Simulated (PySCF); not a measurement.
**[ReO3Cl]−: how settings move a single point**

Aim: repeat the single point on relaxed [ReO3Cl]− with altered settings, some of them bad on purpose. It is a constructed species; whether it can be made isn't addressed.

Computed with PySCF 2.14.0. Level: PBE, Re def2-SVP with ECP60, O def2-SVP, Cl def2-SVP; scalar-relativistic core potentials, no spin–orbit coupling.

2 further runs of the same task are left out: 2 for a known fault of the program.

## (1) The starting structure

5 atoms, charge -1, spin multiplicity 2.

Bond lengths: Re1–O2 1.753 Å, Re1–O3 1.746 Å, Re1–O4 1.753 Å, Re1–Cl5 2.434 Å. Angles: O2–Re1–O3 107.8°, O2–Re1–O4 120.6°, O2–Re1–Cl5 94.7°, O3–Re1–O4 107.8°, O3–Re1–Cl5 132.5°, O4–Re1–Cl5 94.7°.

As a file:

```
Re    0.0000    0.1548   -0.0394
O     1.5228    0.0140   -0.8961
O     0.0000    1.6856    0.8002
O    -1.5228    0.0140   -0.8961
Cl    0.0000   -2.1490    0.7450
```

Formal oxidation states: Re +6. An earlier session relaxed this geometry at PBE, Re def2-SVP with ECP60, O def2-SVP, Cl def2-SVP (doublet, point group Cs).

The sound run used a (50, 194) grid (finer on f atoms), a threshold of 1e-8 and at most 55 cycles, and ended at -763.713318 Eh.

## (2) Try 1

run.py (the lines that set the calculation)

```python
mol = gto.M(atom='''
Re     0.00000     0.15481    -0.03941
O      1.52275     0.01401    -0.89611
O      0.00000     1.68562     0.80023
O     -1.52275     0.01401    -0.89611
Cl     0.00000    -2.14905     0.74496''',
    basis={'Re': 'def2-SVP', 'O': 'def2-SVP', 'Cl': 'def2-SVP'},
    ecp={'Re': 'def2-SVP'},
    charge=-1, spin=1)
mf = dft.UKS(mol, xc='PBE')
mf.grids.atom_grid = (50, 194)
mf = mf.density_fit()  # fitting sets: Re def2-universal-JKFIT, O def2-universal-JKFIT, Cl def2-universal-JKFIT
mf.conv_tol = 0.0001; mf.max_cycle = 55
mf.kernel(dm0)  # dm0: free metal ions and neutral atoms
```

Launch:

```bash
OMP_NUM_THREADS=2 python run.py
```

What it wrote:

```text
init E= -790.498935218405
  HOMO = 0.152531617661  LUMO = 0.156334584838  gap/eV = 0.10348
cycle= 1 E= -756.581419398492  delta_E= 33.9  |g|= 2.98  |ddm|=  4.8
  HOMO = 0.190522666972  LUMO = 0.194278963224  gap/eV = 0.10221
cycle= 2 E= -659.825567660166  delta_E= 96.8  |g|= 7.05  |ddm|= 22.5
  HOMO = 0.125694042327  LUMO = 0.134170825331  gap/eV = 0.23067
cycle= 3 E= -758.722631067577  delta_E= -98.9  |g|= 3.08  |ddm|= 21.1
  HOMO = 0.0390859796754  LUMO = 0.0409857226064  gap/eV = 0.05169
cycle= 4 E= -757.585095211346  delta_E= 1.14  |g|= 3.53  |ddm|= 6.06
  HOMO = 0.0571947859968  LUMO = 0.0611310388976  gap/eV = 0.10711
cycle= 5 E= -763.509186761442  delta_E= -5.92  |g|= 0.642  |ddm|= 3.71
  HOMO = 0.0115426145853  LUMO = 0.0281249667784  gap/eV = 0.45123
cycle= 6 E= -761.652029710805  delta_E= 1.86  |g|= 2.19  |ddm|= 1.94
  HOMO = 0.0168409458819  LUMO = 0.0423697721339  gap/eV = 0.69467
cycle= 7 E= -763.707069181398  delta_E= -2.06  |g|= 0.124  |ddm|= 1.41
  HOMO = 0.0305377100376  LUMO = 0.0628045909433  gap/eV = 0.87803
cycle= 8 E= -763.710763322169  delta_E= -0.00369  |g|= 0.0757  |ddm|= 0.119
  HOMO = 0.0264065732549  LUMO = 0.0590843832312  gap/eV = 0.88921
cycle= 9 E= -763.712962896308  delta_E= -0.0022  |g|= 0.0279  |ddm|= 0.0515
  HOMO = 0.0270097987292  LUMO = 0.0603156825866  gap/eV = 0.90630
cycle= 10 E= -763.713261522515  delta_E= -0.000299  |g|= 0.0118  |ddm|= 0.0181
  HOMO = 0.0269149527784  LUMO = 0.0604190969167  gap/eV = 0.91169
cycle= 11 E= -763.713295864562  delta_E= -3.43e-05  |g|= 0.00729  |ddm|= 0.00478
  HOMO = 0.0283728932024  LUMO = 0.0621293803937  gap/eV = 0.91856
Extra cycle  E= -763.712873183379  delta_E= 0.000423  |g|= 0.0334  |ddm|= 0.0289
converged SCF energy = -763.712873183379  <S^2> = 0.75189521  2S+1 = 2.0018943
```

It took 3.3 s on 2 threads of Arm Neoverse V2, shared host.

Changed: the SCF threshold (0.0001). It converges in 11 cycles, +0.012 eV from the sound run, with a largest force component of 0.11 eV/Å. The setting is unsound, so these numbers aren't the compound's.

## (3) Try 2

Changes to run.py (the lines that set the calculation) since step 2:

```diff
@@ -10,5 +10,5 @@
 mf = dft.UKS(mol, xc='PBE')
-mf.grids.atom_grid = (50, 194)
+mf.grids.atom_grid = (15, 26)
 mf = mf.density_fit()  # fitting sets: Re def2-universal-JKFIT, O def2-universal-JKFIT, Cl def2-universal-JKFIT
-mf.conv_tol = 0.0001; mf.max_cycle = 55
+mf.conv_tol = 1e-08; mf.max_cycle = 55
 mf.kernel(dm0)  # dm0: free metal ions and neutral atoms
```

Launch:

```bash
OMP_NUM_THREADS=2 python run.py
```

What it wrote:

```text
init E= -790.412350355436
  HOMO = 0.149702772267  LUMO = 0.153703965246  gap/eV = 0.10888
cycle= 1 E= -756.561451167277  delta_E= 33.9  |g|= 2.98  |ddm|= 4.66
  HOMO = 0.186684894341  LUMO = 0.193594089068  gap/eV = 0.18801
cycle= 2 E= -659.732616719868  delta_E= 96.8  |g|= 7.05  |ddm|= 22.3
  HOMO = 0.119155627855  LUMO = 0.131511686163  gap/eV = 0.33623
cycle= 3 E= -758.684660696078  delta_E=  -99  |g|= 3.08  |ddm|=   21
  HOMO = 0.0406845561297  LUMO = 0.0424600395971  gap/eV = 0.04831
cycle= 4 E= -757.600611486336  delta_E= 1.08  |g|= 3.51  |ddm|= 5.92
  HOMO = 0.0471209693433  LUMO = 0.0527007762287  gap/eV = 0.15183
cycle= 5 E= -763.494290384117  delta_E= -5.89  |g|= 0.567  |ddm|= 3.72
  HOMO = 0.00432296151109  LUMO = 0.0219438709125  gap/eV = 0.47949
cycle= 6 E= -761.778579860868  delta_E= 1.72  |g|= 2.11  |ddm|= 1.85
  HOMO = 0.00950715790235  LUMO = 0.0362433822885  gap/eV = 0.72753
cycle= 7 E= -763.651877346105  delta_E= -1.87  |g|= 0.105  |ddm|= 1.37
  HOMO = 0.0276403289346  LUMO = 0.0600876260447  gap/eV = 0.88294
cycle= 8 E= -763.653615944707  delta_E= -0.00174  |g|= 0.0833  |ddm|= 0.144
  HOMO = 0.0227681149826  LUMO = 0.0555224928125  gap/eV = 0.89129
cycle= 9 E= -763.656520529217  delta_E= -0.0029  |g|= 0.0186  |ddm|= 0.0589
  HOMO = 0.0226068803405  LUMO = 0.0559645407694  gap/eV = 0.90771
cycle= 10 E= -763.656683039786  delta_E= -0.000163  |g|= 0.00454  |ddm|= 0.0176
  HOMO = 0.0226064451089  LUMO = 0.0561024687559  gap/eV = 0.91147
cycle= 11 E= -763.656691163291  delta_E= -8.12e-06  |g|= 0.0017  |ddm|= 0.00449
  HOMO = 0.0225936378412  LUMO = 0.0561571100288  gap/eV = 0.91331
cycle= 12 E= -763.656691924907  delta_E= -7.62e-07  |g|= 0.00104  |ddm|= 0.00146
  HOMO = 0.0226132755092  LUMO = 0.0562073179755  gap/eV = 0.91414
cycle= 13 E= -763.656692262903  delta_E= -3.38e-07  |g|= 0.000551  |ddm|= 0.000759
  HOMO = 0.0226172245648  LUMO = 0.056223329653  gap/eV = 0.91447
cycle= 14 E= -763.656692389138  delta_E= -1.26e-07  |g|= 0.000125  |ddm|= 0.000492
  HOMO = 0.0226325098791  LUMO = 0.0562386122155  gap/eV = 0.91447
cycle= 15 E= -763.656692396768  delta_E= -7.63e-09  |g|= 4.35e-05  |ddm|= 0.00019
  HOMO = 0.0226249036024  LUMO = 0.0562301387983  gap/eV = 0.91445
Extra cycle  E= -763.656692383218  delta_E= 1.35e-08  |g|= 0.000182  |ddm|= 0.000224
converged SCF energy = -763.656692383218  <S^2> = 0.75197659  2S+1 = 2.0019756
```

Run time: 2.5 s. Hardware: 2 threads of Arm Neoverse V2, shared host.

Changed: the integration grid, to (15, 26). It converges in 15 cycles, +1.541 eV from the sound run, with a largest force component of 0.88 eV/Å. The setting is unsound, so these numbers aren't the compound's.

## (4) Try 3

Changes to run.py (the lines that set the calculation) since step 3:

```diff
@@ -10,3 +10,3 @@
 mf = dft.UKS(mol, xc='PBE')
-mf.grids.atom_grid = (15, 26)
+mf.grids.atom_grid = (99, 590)
 mf = mf.density_fit()  # fitting sets: Re def2-universal-JKFIT, O def2-universal-JKFIT, Cl def2-universal-JKFIT
```

Launch:

```bash
OMP_NUM_THREADS=2 python run.py
```

What it wrote:

```text
init E= -790.498836988338
  HOMO = 0.15252613653  LUMO = 0.156329756604  gap/eV = 0.10350
cycle= 1 E= -756.581314579575  delta_E= 33.9  |g|= 2.98  |ddm|=  4.8
  HOMO = 0.19051836004  LUMO = 0.194281474932  gap/eV = 0.10240
cycle= 2 E= -659.825840783838  delta_E= 96.8  |g|= 7.05  |ddm|= 22.5
  HOMO = 0.12568115123  LUMO = 0.134166549375  gap/eV = 0.23090
cycle= 3 E= -758.722400343997  delta_E= -98.9  |g|= 3.08  |ddm|= 21.1
  HOMO = 0.0391070830623  LUMO = 0.0410089963375  gap/eV = 0.05175
cycle= 4 E= -757.585057528254  delta_E= 1.14  |g|= 3.53  |ddm|= 6.06
  HOMO = 0.0571821035066  LUMO = 0.0611174394516  gap/eV = 0.10709
cycle= 5 E= -763.509176863305  delta_E= -5.92  |g|= 0.642  |ddm|= 3.71
  HOMO = 0.011529228162  LUMO = 0.0281155385433  gap/eV = 0.45134
cycle= 6 E= -761.651963009858  delta_E= 1.86  |g|= 2.19  |ddm|= 1.94
  HOMO = 0.0168262716392  LUMO = 0.0423578333094  gap/eV = 0.69475
cycle= 7 E= -763.70696017487  delta_E= -2.05  |g|= 0.124  |ddm|= 1.41
  HOMO = 0.0305350223005  LUMO = 0.0628030529038  gap/eV = 0.87806
cycle= 8 E= -763.710651627931  delta_E= -0.00369  |g|= 0.0757  |ddm|= 0.12
  HOMO = 0.026400072804  LUMO = 0.0590785616819  gap/eV = 0.88923
cycle= 9 E= -763.712852548191  delta_E= -0.0022  |g|= 0.0279  |ddm|= 0.0515
  HOMO = 0.027002110746  LUMO = 0.0603087939599  gap/eV = 0.90632
cycle= 10 E= -763.713151178421  delta_E= -0.000299  |g|= 0.0118  |ddm|= 0.0181
  HOMO = 0.0269070098789  LUMO = 0.0604120011863  gap/eV = 0.91172
cycle= 11 E= -763.713185519769  delta_E= -3.43e-05  |g|= 0.00729  |ddm|= 0.00478
  HOMO = 0.0272144940036  LUMO = 0.0608602159495  gap/eV = 0.91555
cycle= 12 E= -763.713203721297  delta_E= -1.82e-05  |g|= 0.0028  |ddm|= 0.00421
  HOMO = 0.0271277974162  LUMO = 0.0608084936066  gap/eV = 0.91650
cycle= 13 E= -763.713206479895  delta_E= -2.76e-06  |g|= 0.00129  |ddm|= 0.00253
  HOMO = 0.0272329761966  LUMO = 0.060926412402  gap/eV = 0.91685
cycle= 14 E= -763.713207220522  delta_E= -7.41e-07  |g|= 8.29e-05  |ddm|= 0.00118
  HOMO = 0.0272291253534  LUMO = 0.0609196355297  gap/eV = 0.91677
cycle= 15 E= -763.713207224246  delta_E= -3.72e-09  |g|= 5.11e-05  |ddm|= 0.000226
  HOMO = 0.0272347006138  LUMO = 0.0609243604914  gap/eV = 0.91674
Extra cycle  E= -763.713207213646  delta_E= 1.06e-08  |g|= 0.000162  |ddm|= 0.000217
converged SCF energy = -763.713207213646  <S^2> = 0.75193899  2S+1 = 2.0019381
```

Wall time 9.5 s (2 threads of Arm Neoverse V2, shared host).

Changed: the integration grid, to (99, 590). It converges in 15 cycles, +0.003 eV from the sound run, with a largest force component of 0.01 eV/Å. The result survives the change.

## (5) Try 4

Changes to run.py (the lines that set the calculation) since step 4:

```diff
@@ -10,5 +10,5 @@
 mf = dft.UKS(mol, xc='PBE')
-mf.grids.atom_grid = (99, 590)
+mf.grids.atom_grid = (50, 194)
 mf = mf.density_fit()  # fitting sets: Re def2-universal-JKFIT, O def2-universal-JKFIT, Cl def2-universal-JKFIT
 mf.conv_tol = 1e-08; mf.max_cycle = 55
-mf.kernel(dm0)  # dm0: free metal ions and neutral atoms
+mf.kernel(dm0)  # dm0: smeared density
```

Launch:

```bash
OMP_NUM_THREADS=2 python run.py
```

What it wrote:

```text
init E= -763.631783585902
  HOMO = 0.0366705136557  LUMO = 0.0554018289445  gap/eV = 0.50971
cycle= 1 E= -763.709222585391  delta_E= -0.0774  |g|= 0.0922  |ddm|= 0.671
  HOMO = 0.0120360432927  LUMO = 0.0420968482272  gap/eV = 0.81800
cycle= 2 E= -763.648515294312  delta_E= 0.0607  |g|= 0.397  |ddm|= 0.386
  HOMO = 0.0255185941175  LUMO = 0.0576636130182  gap/eV = 0.87471
cycle= 3 E= -763.71200185233  delta_E= -0.0635  |g|= 0.0514  |ddm|= 0.294
  HOMO = 0.0282968890597  LUMO = 0.0608703350159  gap/eV = 0.88637
cycle= 4 E= -763.71310983923  delta_E= -0.00111  |g|= 0.022  |ddm|= 0.0663
  HOMO = 0.0278998875747  LUMO = 0.0609099620602  gap/eV = 0.89825
cycle= 5 E= -763.713165129404  delta_E= -5.53e-05  |g|= 0.0184  |ddm|= 0.0289
  HOMO = 0.0273538046562  LUMO = 0.0608398313852  gap/eV = 0.91120
cycle= 6 E= -763.713315228288  delta_E= -0.00015  |g|= 0.00184  |ddm|= 0.0188
  HOMO = 0.0271934784982  LUMO = 0.0608374664224  gap/eV = 0.91550
cycle= 7 E= -763.713317240336  delta_E= -2.01e-06  |g|= 0.000676  |ddm|= 0.00376
  HOMO = 0.0272506560818  LUMO = 0.0609291739488  gap/eV = 0.91644
cycle= 8 E= -763.713317535187  delta_E= -2.95e-07  |g|= 0.000136  |ddm|= 0.000959
  HOMO = 0.0272419946795  LUMO = 0.0609290476063  gap/eV = 0.91667
cycle= 9 E= -763.713317555596  delta_E= -2.04e-08  |g|= 5.32e-05  |ddm|= 0.000324
  HOMO = 0.0272384174927  LUMO = 0.0609268470569  gap/eV = 0.91671
cycle= 10 E= -763.713317557779  delta_E= -2.18e-09  |g|= 2.74e-05  |ddm|= 0.000123
  HOMO = 0.0272394638158  LUMO = 0.0609277602  gap/eV = 0.91671
Extra cycle  E= -763.713317549471  delta_E= 8.31e-09  |g|= 0.000143  |ddm|= 0.000147
converged SCF energy = -763.713317549471  <S^2> = 0.75193784  2S+1 = 2.0019369
```

It took 3.2 s on 2 threads of Arm Neoverse V2, shared host.

Changed: the starting guess (smeared density). It converges in 10 cycles, at the sound run's energy within 0.001 eV, with a largest force component of 0.01 eV/Å. The result survives the change.

## (6) Try 5

Changes to run.py (the lines that set the calculation) since step 5:

```diff
@@ -12,3 +12,3 @@
 mf = mf.density_fit()  # fitting sets: Re def2-universal-JKFIT, O def2-universal-JKFIT, Cl def2-universal-JKFIT
-mf.conv_tol = 1e-08; mf.max_cycle = 55
-mf.kernel(dm0)  # dm0: smeared density
+mf.conv_tol = 1e-08; mf.max_cycle = 8
+mf.kernel(dm0)  # dm0: free metal ions and neutral atoms
```

Launch:

```bash
OMP_NUM_THREADS=2 python run.py
```

What it wrote:

```text
init E= -790.498935218405
  HOMO = 0.152531617661  LUMO = 0.156334584838  gap/eV = 0.10348
cycle= 1 E= -756.581419398492  delta_E= 33.9  |g|= 2.98  |ddm|=  4.8
  HOMO = 0.190522666972  LUMO = 0.194278963224  gap/eV = 0.10221
cycle= 2 E= -659.825567660167  delta_E= 96.8  |g|= 7.05  |ddm|= 22.5
  HOMO = 0.125694042327  LUMO = 0.134170825331  gap/eV = 0.23067
cycle= 3 E= -758.722631067578  delta_E= -98.9  |g|= 3.08  |ddm|= 21.1
  HOMO = 0.0390859796754  LUMO = 0.0409857226064  gap/eV = 0.05169
cycle= 4 E= -757.585095211346  delta_E= 1.14  |g|= 3.53  |ddm|= 6.06
  HOMO = 0.0571947859968  LUMO = 0.0611310388977  gap/eV = 0.10711
cycle= 5 E= -763.509186761442  delta_E= -5.92  |g|= 0.642  |ddm|= 3.71
  HOMO = 0.0115426145854  LUMO = 0.0281249667784  gap/eV = 0.45123
cycle= 6 E= -761.652029710807  delta_E= 1.86  |g|= 2.19  |ddm|= 1.94
  HOMO = 0.0168409458819  LUMO = 0.0423697721338  gap/eV = 0.69467
cycle= 7 E= -763.707069181397  delta_E= -2.06  |g|= 0.124  |ddm|= 1.41
  HOMO = 0.0305377100376  LUMO = 0.0628045909433  gap/eV = 0.87803
cycle= 8 E= -763.710763322167  delta_E= -0.00369  |g|= 0.0757  |ddm|= 0.119
SCF not converged.
```

It took 1.4 s on 2 threads of Arm Neoverse V2, shared host.

Changed: the cycle limit (8). The SCF doesn't converge: the limit ends it too early, and the default cures it.

## (7) Results

| run | changed | ending | energy change (eV) | cycles | time | usable |
| --- | --- | --- | --- | --- | --- | --- |
| 1 | the SCF threshold | converged | +0.012 | 11 | 3.3 s | no |
| 2 | the integration grid | converged | +1.541 | 15 | 2.5 s | no |
| 3 | the integration grid | converged | +0.003 | 15 | 9.5 s | yes |
| 4 | the starting guess | converged | 0.000 | 10 | 3.2 s | yes |
| 5 | the cycle limit | not converged | – | 8 | 1.4 s | no |

2 of 5 altered runs give a usable result. 2 ended normally with numbers unfit to quote.
